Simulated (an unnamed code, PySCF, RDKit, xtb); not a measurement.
**Isomers of C2H11FN2Si2, a sample narrowed down**

Which of a sample of isomers of C2H11FN2Si2 is the most stable in the gas at 298.15 K, and what are its properties? The sample is small against all isomers, and the most stable one of this formula need not be in it.

Plan: many cheap relaxations first (GFN2-xTB), then density-functional screening, relaxation at PBE-D3(BJ)/def2-SVP, vibrations (at GFN2-xTB) and a final energy. The numbers are computed, not measured.

### 1 Possible bonding patterns

Isomers were taken from a list of plausible structures; this is a sample, not all of them. That gives 5 candidates.

```csv
label,SMILES,spin
c083,N[Si](N)(CF)C[SiH3],singlet
c092,CN(C)[Si@](N)(F)[SiH3],singlet
c482,CN[SiH2][Si@](C)(N)F,singlet
c797,CN(C)[Si@H](F)N[SiH3],singlet
c947,N[Si@H](F)NCC[SiH3],singlet
```

Candidates are built by distance geometry, with a force field where one applies, in up to four conformers (letters a to d).

### 2 Cheap relaxation of all starts

All 19 starts are relaxed the same way. One of them, c797b (taken from a list of plausible isomers, embedded by distance geometry and MMFF94), in full:

Input file start.xyz:

```xyz
18
c797b
C     -1.835487    -1.042455    -0.125617
C     -0.015126    -1.304673     1.409675
F     -2.124822     1.965902     0.403680
N     -1.089565    -0.373622     0.942132
N      0.410806     1.517205    -0.238883
Si    -0.771821     1.314837     0.938302
Si     0.789695     3.173672    -0.226742
H     -2.777422    -0.463546    -0.326183
H     -2.198556    -2.012713     0.204321
H     -1.279879    -1.124564    -1.023270
H      0.766327    -1.463633     0.693100
H      0.492484    -0.932275     2.285613
H     -0.410846    -2.283061     1.661746
H     -0.386891     1.803573     2.268378
H     -0.041970     1.275236    -1.159120
H      1.406304     3.518910     1.070377
H      1.876518     3.255186    -1.326569
H     -0.392589     3.956564    -0.678437
```

The run is started by

```console
$ xtb start.xyz --gfn 2 --opt
```

The program printed (excerpt; [...] marks lines left out):

```text
* xtb version 6.7.1
[...]
          :  # basis functions                  51          :
[...]
          :  # electrons                        44          :
[...]
          :  Hamiltonian                  GFN2-xTB          :
[...]
          :  net charge                          0          :
          :  unpaired electrons                  0          :
[...]
   *** convergence criteria satisfied after 13 iterations ***
[...]
   *** GEOMETRY OPTIMIZATION CONVERGED AFTER 52 ITERATIONS ***
[...]
   *** convergence criteria satisfied after 3 iterations ***
[...]
         ::                     SUMMARY                     ::
         :::::::::::::::::::::::::::::::::::::::::::::::::::::
         :: total energy             -24.065817265478 Eh    ::
         :: gradient norm              0.000192193505 Eh/a0 ::
         :: HOMO-LUMO gap              4.876374024945 eV    ::
         ::.................................................::
         :: SCC energy               -24.306302935923 Eh    ::
         :: -> isotropic ES            0.060039793654 Eh    ::
         :: -> anisotropic ES          0.005528658271 Eh    ::
         :: -> anisotropic XC          0.004535084814 Eh    ::
         :: -> dispersion             -0.013112376800 Eh    ::
         :: repulsion energy           0.240485670445 Eh    ::
         :: add. restraining           0.000000000000 Eh    ::
         :: total charge              -0.000000000000 e     ::
         :::::::::::::::::::::::::::::::::::::::::::::::::::::
[...]
        22        2.0000           -0.3611081              -9.8263 (HOMO)
        23                         -0.1819047              -4.9499 (LUMO)
[...]
          | TOTAL ENERGY              -24.065817265478 Eh   |
          | GRADIENT NORM               0.000192193505 Eh/α |
          | HOMO-LUMO GAP               4.876374024945 eV   |
           -------------------------------------------------
[...]
```

### 3 Distinct minima at GFN2-xTB

19 of the 19 relaxations converged; 3 ended on a minimum already found. 16 distinct structures remain:

```csv
label,start,SMILES after,spin,energy (kcal/mol)
c797b,drawn,CN(C)[Si@H](F)N[SiH3],singlet,0.0
c797c,drawn,CN(C)[Si@H](F)N[SiH3],singlet,1.6
c797d,drawn,CN(C)[Si@H](F)N[SiH3],singlet,1.8
c947b,drawn,N[Si@H](F)NCC[SiH3],singlet,23.5
c947d,drawn,N[Si@H](F)NCC[SiH3],singlet,23.5
c092a,drawn,CN(C)[Si@](N)(F)[SiH3],singlet,31.3
c092c,drawn,CN(C)[Si@](N)(F)[SiH3],singlet,32.0
c092b,drawn,CN(C)[Si@](N)(F)[SiH3],singlet,32.2
c482a,drawn,CN[SiH2][Si@](C)(N)F,singlet,36.4
c482b,drawn,CN[SiH2][Si@](C)(N)F,singlet,37.5
c482c,drawn,CN[SiH2][Si@](C)(N)F,singlet,37.5
c482d,drawn,CN[SiH2][Si@](C)(N)F,singlet,38.0
c083d,drawn,N[Si](N)(CF)C[SiH3],singlet,81.0
c083b,drawn,N[Si](N)(CF)C[SiH3],singlet,81.2
c083a,drawn,N[Si](N)(CF)C[SiH3],singlet,81.3
c083c,drawn,N[Si](N)(CF)C[SiH3],singlet,81.4
```

### 4 Single points on the low minima

A choice of the minima (the low ones first, few conformers of a pattern, up to a cap) and the lowest that fell apart get a single point at r2SCAN-D4/def2-SVP on the tight-binding geometry, and one at HF/STO-3G for comparison. The lowest singlets are also tried as triplets at the same geometry (label ending in t). The first, c797b:

Input file input.yaml:

```yaml
crystal:
  periodic: [false, false, false]
  atoms:
    - {symbol: C, position_ang: [-2.160214, -1.275462, 0.318739]}
    - {symbol: C, position_ang: [0.178638, -1.305487, 0.835730]}
    - {symbol: F, position_ang: [-2.255949, 1.689858, -0.225121]}
    - {symbol: "N", position_ang: [-0.938767, -0.510520, 0.387087]}
    - {symbol: "N", position_ang: [0.491194, 1.819229, -0.023215]}
    - {symbol: Si, position_ang: [-0.972410, 1.184863, 0.616489]}
    - {symbol: Si, position_ang: [0.973245, 3.481705, -0.036878]}
    - {symbol: H, position_ang: [-2.963603, -0.647901, -0.053241]}
    - {symbol: H, position_ang: [-2.446445, -1.669539, 1.301141]}
    - {symbol: H, position_ang: [-2.026206, -2.119936, -0.362719]}
    - {symbol: H, position_ang: [0.349561, -2.130517, 0.137918]}
    - {symbol: H, position_ang: [1.071925, -0.689380, 0.884488]}
    - {symbol: H, position_ang: [-0.005612, -1.732307, 1.828912]}
    - {symbol: H, position_ang: [-1.200238, 1.732231, 1.945727]}
    - {symbol: H, position_ang: [0.957048, 1.227200, -0.691603]}
    - {symbol: H, position_ang: [0.895576, 3.954391, 1.344103]}
    - {symbol: H, position_ang: [2.349015, 3.465269, -0.538332]}
    - {symbol: H, position_ang: [0.120402, 4.306846, -0.896721]}
basis:
  gaussian:
    orbitals: def2-SVP
hamiltonian:
  xc: r2scan
  dispersion: d4
scf:
  lower_state_search: "off"
```

The run is started by

```console
$ dft run input.yaml --threads 4 --pin off --max-ram 7830MiB --events-out events.jsonl --progress --plain --runs-dir runs
```

The program printed (excerpt; [...] marks lines left out):

```text
Warning: RAYON_NUM_THREADS=4 ignored (pool sized by the plan → 4); use --threads N
Functional definition: r2SCAN
  name "r2SCAN"
[...]
1838 factors; their error is unknown
[...]
mean field -23692.16773007 eV, -870.6711049521 hartree, gradient 8.9e-6 eV, S^2 0.000000; 0 other end points of the search recorded, 0 dependent functions left out
reference -23692.16774327 eV, -870.6711054370 hartree; 37, 37 occupied and 124, 124 virtual orbitals, 1838 factors
Total energy: -23692.28773691 eV, -870.6755151220 hartree
Checks for a lower state left out: stability, starts, cluster_reference, orbital_swaps, neighbouring_geometries, increment
```

Run time: 2.4 s. Hardware: 4 threads of Arm Neoverse V1, shared host.

Relative energies in kcal/mol, each column from its lowest structure that stays in one piece:

```
 label                 SMILES     spin  GFN2-xTB  HF/STO-3G  r2SCAN-D4/def2-SVP
 c797c  CN(C)[Si@H](F)N[SiH3]  singlet       1.6        0.0                 0.0
 c797b  CN(C)[Si@H](F)N[SiH3]  singlet       0.0        0.5                 1.7
 c947d    N[Si@H](F)NCC[SiH3]  singlet      23.5       10.3                 7.0
 c947b    N[Si@H](F)NCC[SiH3]  singlet      23.5        9.9                 7.1
c797ct  CN(C)[Si@H](F)N[SiH3]  triplet         –          –               141.1
c947dt    N[Si@H](F)NCC[SiH3]  triplet         –          –               155.1
```

Measured from c797c, GFN2-xTB misplaces c947d by 15 kcal/mol against r2SCAN-D4/def2-SVP, so minima dropped on its energies alone could hide the lowest isomer.

### 5 Relaxing the best candidates

3 candidates are relaxed at PBE-D3(BJ)/def2-SVP (chosen among the lowest in one piece, one conformer a pattern, with other spins of them). The first, c797c:

Input file input.yaml:

```yaml
crystal:
  periodic: [false, false, false]
  atoms:
    - symbol: C
      position_ang: [1.838390, -1.381688, 0.169639]
    - symbol: C
      position_ang: [-0.287535, -2.270876, 0.827551]
    - symbol: F
      position_ang: [-0.087996, 1.251705, 1.688883]
    - symbol: "N"
      position_ang: [0.427706, -1.128721, 0.310747]
    - symbol: "N"
      position_ang: [-1.903100, 0.346535, -0.005940]
    - symbol: Si
      position_ang: [-0.212194, 0.455076, 0.284914]
    - symbol: Si
      position_ang: [-3.124514, 1.497858, 0.436999]
    - symbol: H
      position_ang: [2.325708, -0.520080, -0.277127]
    - symbol: H
      position_ang: [2.307302, -1.581808, 1.140145]
    - symbol: H
      position_ang: [1.999970, -2.252267, -0.473462]
    - symbol: H
      position_ang: [-0.174907, -3.121698, 0.147526]
    - symbol: H
      position_ang: [-1.341972, -2.030250, 0.925881]
    - symbol: H
      position_ang: [0.096888, -2.566026, 1.810528]
    - symbol: H
      position_ang: [0.563934, 1.265114, -0.639283]
    - symbol: H
      position_ang: [-2.161598, -0.311179, -0.721251]
    - symbol: H
      position_ang: [-3.120750, 1.641491, 1.889105]
    - symbol: H
      position_ang: [-2.877380, 2.791553, -0.208387]
    - symbol: H
      position_ang: [-4.372779, 0.904830, -0.049928]
basis:
  gaussian:
    orbitals: def2-SVP
hamiltonian:
  xc: pbe
  dispersion: d3bj
scf:
  lower_state_search: "off"
relax:
  f_tol: 0.006
```

The run is started by

```console
$ dft run input.yaml --threads 4 --pin off --max-ram 7830MiB --events-out events.jsonl --progress --plain --runs-dir runs
```

The program printed:

```text
Warning: RAYON_NUM_THREADS=4 ignored (pool sized by the plan → 4); use --threads N
The last accepted step is kept in runs//last_step.txt (removed where the run ends without a failure and the disk answers)
Functional definition: PBE
  name "PBE"
  parameter kappa = 0.804
  parameter beta = 0.06672455060314922
  exchange = pbe_x(kappa = kappa, mu = beta*pi^2/3)
  correlation = pbe_c(beta = beta)
these checks for a lower state are left out or cut short: stability, starts, cluster_reference, orbital_swaps, neighbouring_geometries, increment
1838 factors; their error is unknown
mean field evaluation 1: about -23662.8677 eV, gradient 8.9e1 eV
mean field evaluation 2: about -23617.8620 eV, gradient 1.6e2 eV
mean field evaluation 4: about -23679.7233 eV, gradient 1.4e1 eV
mean field evaluation 8: about -23680.0717 eV, gradient 2.0e-1 eV
mean field evaluation 16: about -23679.9510 eV, gradient 4.8e-4 eV
mean field -23679.95100019 eV, -870.2221484098 hartree, gradient 1.7e-6 eV, S^2 0.000000; 0 other end points of the search recorded, 0 dependent functions left out
the calculation of the forces begins
reference -23679.95104397 eV, -870.2221500185 hartree; 37, 37 occupied and 124, 124 virtual orbitals, 1838 factors
relax step   1: F+E_penalty+E_count = -23680.40270578 eV  Δ(F+E_penalty+E_count) = +0.000e0 eV  max|allowed force component| = 8.820e-1 eV/Å  Δτ_max = 0.0000 Å  (21 SCF iters, accepted)
these checks for a lower state are left out or cut short: stability, starts, cluster_reference, orbital_swaps, neighbouring_geometries, increment
1838 factors; their error is unknown
mean field evaluation 32: about -23680.1377 eV, gradient 1.7e-6 eV
mean field -23680.13766574 eV, -870.2290082423 hartree, gradient 1.7e-6 eV, S^2 0.000000; 0 other end points of the search recorded, 0 dependent functions left out
the calculation of the forces begins
reference -23680.13771008 eV, -870.2290098717 hartree; 37, 37 occupied and 124, 124 virtual orbitals, 1838 factors
relax step   2: F+E_penalty+E_count = -23680.58311028 eV  Δ(F+E_penalty+E_count) = -1.804e-1 eV  max|allowed force component| = 4.495e-1 eV/Å  Δτ_max = 0.0899 Å  (20 SCF iters, accepted)
these checks for a lower state are left out or cut short: stability, starts, cluster_reference, orbital_swaps, neighbouring_geometries, increment
1838 factors; their error is unknown
mean field -23680.16623083 eV, -870.2300579897 hartree, gradient 1.8e-6 eV, S^2 0.000000; 0 other end points of the search recorded, 0 dependent functions left out
the calculation of the forces begins
reference -23680.16627536 eV, -870.2300596263 hartree; 37, 37 occupied and 124, 124 virtual orbitals, 1838 factors
relax step   3: F+E_penalty+E_count = -23680.60900323 eV  Δ(F+E_penalty+E_count) = -2.589e-2 eV  max|allowed force component| = 1.570e-1 eV/Å  Δτ_max = 0.0579 Å  (20 SCF iters, accepted)
[... from here on, the SCF cycles and remarks between the steps are left out ...]
relax step   4: F+E_penalty+E_count = -23680.61533664 eV  Δ(F+E_penalty+E_count) = -6.333e-3 eV  max|allowed force component| = 1.544e-1 eV/Å  Δτ_max = 0.0911 Å  (20 SCF iters, accepted)
relax step   5: F+E_penalty+E_count = -23680.62277619 eV  Δ(F+E_penalty+E_count) = -7.440e-3 eV  max|allowed force component| = 9.810e-2 eV/Å  Δτ_max = 0.1098 Å  (20 SCF iters, accepted)
relax step   6: F+E_penalty+E_count = -23680.62597981 eV  Δ(F+E_penalty+E_count) = -3.204e-3 eV  max|allowed force component| = 2.051e-1 eV/Å  Δτ_max = 0.1968 Å  (20 SCF iters, accepted)
relax step   7: F+E_penalty+E_count = -23680.62978799 eV  Δ(F+E_penalty+E_count) = -3.808e-3 eV  max|allowed force component| = 1.368e-1 eV/Å  Δτ_max = 0.0695 Å  (21 SCF iters, accepted)
relax step   8: F+E_penalty+E_count = -23680.63411576 eV  Δ(F+E_penalty+E_count) = -4.328e-3 eV  max|allowed force component| = 1.594e-1 eV/Å  Δτ_max = 0.1076 Å  (20 SCF iters, accepted)
relax step   9: F+E_penalty+E_count = -23680.63632462 eV  Δ(F+E_penalty+E_count) = -2.209e-3 eV  max|allowed force component| = 3.847e-2 eV/Å  Δτ_max = 0.0598 Å  (20 SCF iters, accepted)
relax step  10: F+E_penalty+E_count = -23680.63701807 eV  Δ(F+E_penalty+E_count) = -6.934e-4 eV  max|allowed force component| = 3.751e-2 eV/Å  Δτ_max = 0.0738 Å  (20 SCF iters, accepted)
relax step  11: F+E_penalty+E_count = -23680.63724554 eV  Δ(F+E_penalty+E_count) = -2.275e-4 eV  max|allowed force component| = 2.476e-2 eV/Å  Δτ_max = 0.0135 Å  (22 SCF iters, accepted)
relax step  12: F+E_penalty+E_count = -23680.63737901 eV  Δ(F+E_penalty+E_count) = -1.335e-4 eV  max|allowed force component| = 1.302e-2 eV/Å  Δτ_max = 0.0200 Å  (21 SCF iters, accepted)
relax step  13: F+E_penalty+E_count = -23680.63741328 eV  Δ(F+E_penalty+E_count) = -3.427e-5 eV  max|allowed force component| = 1.279e-2 eV/Å  Δτ_max = 0.0120 Å  (22 SCF iters, accepted)
these checks for a lower state are left out or cut short: stability, starts, cluster_reference, orbital_swaps, neighbouring_geometries, increment
1838 factors; their error is unknown
mean field -23680.19140210 eV, -870.2309830169 hartree, gradient 1.7e-6 eV, S^2 0.000000; 0 other end points of the search recorded, 0 dependent functions left out
the calculation of the forces begins
reference -23680.19144687 eV, -870.2309846622 hartree; 37, 37 occupied and 124, 124 virtual orbitals, 1838 factors
relax step  14: F+E_penalty+E_count = -23680.63742638 eV  Δ(F+E_penalty+E_count) = -1.310e-5 eV  max|allowed force component| = 5.078e-3 eV/Å  Δτ_max = 0.0035 Å  (13 SCF iters, accepted)
Total energy: -23680.63747115 eV, -870.2473757522 hartree
Atom 0 at     1.864600    -1.425857     0.138954 Å, force    -0.000450    -0.000448    -0.001022 eV/Å
Atom 1 at    -0.305195    -2.169591     0.985769 Å, force    -0.000840     0.000005     0.000221 eV/Å
Atom 2 at    -0.199682     1.417620     1.493714 Å, force     0.000464    -0.000213     0.000093 eV/Å
Atom 3 at     0.462702    -1.115456     0.346992 Å, force     0.002698     0.001079    -0.000796 eV/Å
Atom 4 at    -1.856475     0.413843    -0.258010 Å, force    -0.003918     0.005078     0.002944 eV/Å
Atom 5 at    -0.168609     0.475899     0.134710 Å, force    -0.001459    -0.001384     0.000683 eV/Å
Atom 6 at    -3.127246     1.381379     0.489779 Å, force    -0.000125    -0.002163    -0.001553 eV/Å
Atom 7 at     2.375551    -0.588301    -0.377522 Å, force     0.000349    -0.000202    -0.000085 eV/Å
Atom 8 at     2.405478    -1.613486     1.097178 Å, force    -0.000351     0.000179     0.000193 eV/Å
Atom 9 at     1.986028    -2.336935    -0.492226 Å, force     0.000134    -0.000256     0.000027 eV/Å
Atom 10 at    -0.271997    -3.109434     0.386557 Å, force     0.000065    -0.000018     0.000047 eV/Å
Atom 11 at    -1.365063    -1.861216     1.079309 Å, force     0.000058    -0.000097     0.000225 eV/Å
Atom 12 at     0.076510    -2.414089     2.005498 Å, force    -0.000377    -0.000002     0.000404 eV/Å
Atom 13 at     0.743615     1.173217    -0.823327 Å, force    -0.000034     0.000241     0.000213 eV/Å
Atom 14 at    -2.148453    -0.209530    -1.015313 Å, force     0.001129    -0.000412    -0.000119 eV/Å
Atom 15 at    -3.386143     0.995204     1.920753 Å, force     0.001754    -0.000365     0.000168 eV/Å
Atom 16 at    -2.812331     2.850804     0.450852 Å, force     0.001377    -0.000320    -0.000466 eV/Å
Atom 17 at    -4.378115     1.125499    -0.307129 Å, force    -0.000472    -0.000704    -0.001178 eV/Å
Dipole moment:     0.073336    -0.463196    -0.282146 e Å
Checks for a lower state left out: stability, starts, cluster_reference, orbital_swaps, neighbouring_geometries, increment
```

It took 27 s on 4 threads of Arm Neoverse V1, shared host.

Energy change by step (eV): 0.0000, -0.1804, -0.2063, -0.2126, -0.2201, -0.2233, -0.2271, -0.2314, -0.2336, -0.2343, -0.2345, -0.2347, -0.2347, -0.2347.

After the run. Some bond lengths: C1–N4 1.451 Å, C2–N4 1.452 Å, F3–Si6 1.654 Å, N4–Si6 1.725 Å, N5–Si6 1.734 Å, N5–Si7 1.764 Å, C1–H8 1.109 Å, C1–H9 1.116 Å, C1–H10 1.115 Å, C2–H11 1.115 Å, C2–H12 1.108 Å, C2–H13 1.116 Å, Si6–H14 1.495 Å, N5–H15 1.023 Å, Si7–H16 1.505 Å, Si7–H17 1.503 Å. Some angles: C1–N4–C2 114.8°, C1–N4–Si6 122.2°, C2–N4–Si6 122.0°, F3–Si6–N4 115.5°, F3–Si6–N5 100.8°, N4–Si6–N5 110.6°, Si6–N5–Si7 125.9°, N4–C1–H8 110.5°, N4–C1–H9 112.4°, N4–C1–H10 111.2°.

(Continued in part 2 of 3.)
